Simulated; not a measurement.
Debugging a ladder of methods at one geometry of F2HOSn, SMILES [OH][Sn]([F])[F] (the DFT code, driven from Python).

The script, `run_methods.py`:
```python
# -*- coding: utf-8 -*-
"""F2HOSn at several levels of theory."""

import logging
import sys

import dft as az
from ase import Atoms

logging.basicConfig(stream=sys.stdout, format="%(name)s: %(message)s")
logger = logging.getLogger("f2hosn")
logger.setLevel(logging.INFO)

atoms = Atoms(["O", "Sn", "F", "F", "H"], positions=[
    (-0.3641, 1.2529, -0.436),
    (-0.1931, -0.4475, 0.4673),
    (1.631, -1.0113, 0.321),
    (-1.2611, -1.7586, -0.3762),
    (0.2372, 1.8908, -0.0175),
])
molecule = az.Crystal.molecule_from_ase(atoms)

setup = (
    molecule.calculation()
    .basis(gaussian="def2-SVP")  # atom-centred Gaussian functions
    .spin("collinear", total=1)  # two spin channels
    .kpoints(2, 2, 2)
)

methods = ["mp2", "ccsd", "ccsd_t"]
batch = az.Session.batch([setup.correlation(m).input() for m in methods])
reports = sorted(batch.plan().execute().molecular_reports, key=lambda each: each["member"])
logger.info(f"Hartree-Fock reference {reports[0]['reference_energy_ev'] / 27.211386246:.6f} Ha")
best = reports[-1]["free_energy_ev"] - reports[-1]["reference_energy_ev"]
for method, each in zip(methods, reports):
    gained = each["free_energy_ev"] - each["reference_energy_ev"]
    logger.info(f"{method:8s} total {each['free_energy_ev'] / 27.211386246:.6f} Ha  correlation {gained:9.4f} eV  ({100 * gained / best:.1f} % of the last)")
```

```console
$ python run_methods.py
Traceback (most recent call last):
  File "run_methods.py", line 31, in <module>
    batch = az.Session.batch([setup.correlation(m).input() for m in methods])
  ...
dft.GaussianBasisError: member 0 of the batch: invalid value for `basis.gaussian`: such a run doesn't read kpoints; remove what it names
```
(Library frames cut from the traceback.)

What is wrong, and how is it mended?

The fault: a molecule in a Gaussian basis takes no k-points. The correction:

```diff
--- before
+++ after
@@ -26,3 +26,2 @@
     .spin("collinear", total=1)  # two spin channels
-    .kpoints(2, 2, 2)
 )
```

After the fix:

```console
$ python run_methods.py
f2hosn: Hartree-Fock reference -487.479877 Ha
f2hosn: mp2      total -488.137097 Ha  correlation  -17.8839 eV  (96.9 % of the last)
f2hosn: ccsd     total -488.145314 Ha  correlation  -18.1075 eV  (98.1 % of the last)
f2hosn: ccsd_t   total -488.158420 Ha  correlation  -18.4641 eV  (100.0 % of the last)
```

Total energies depend on the basis set; only differences at equal settings carry meaning. The geometry is a force-field or estimated start, not a minimum of this method, and the basis set is short of its limit. A lower total doesn't mark the better method: functionals have no common bound, and MP2 and coupled cluster aren't variational. def2 sets replace the cores of elements past krypton by effective core potentials. The species is open-shell (spin multiplicity 2). Inner cores stay frozen; a filled d shell under the valence of the heavier atoms is correlated with it.

(A comment or docstring line of the script was reworded after the run, the code is as it ran; lines on the test bed's own set-up are left out of the output.)

Of two timed runs behind this (inputs of 5 atoms; 1 unconverged or failed), the shorter lasted 0.4 s of wall time and the longer 35 s, on one thread of Arm Neoverse V2. The hosts were shared, and the program was a development build.
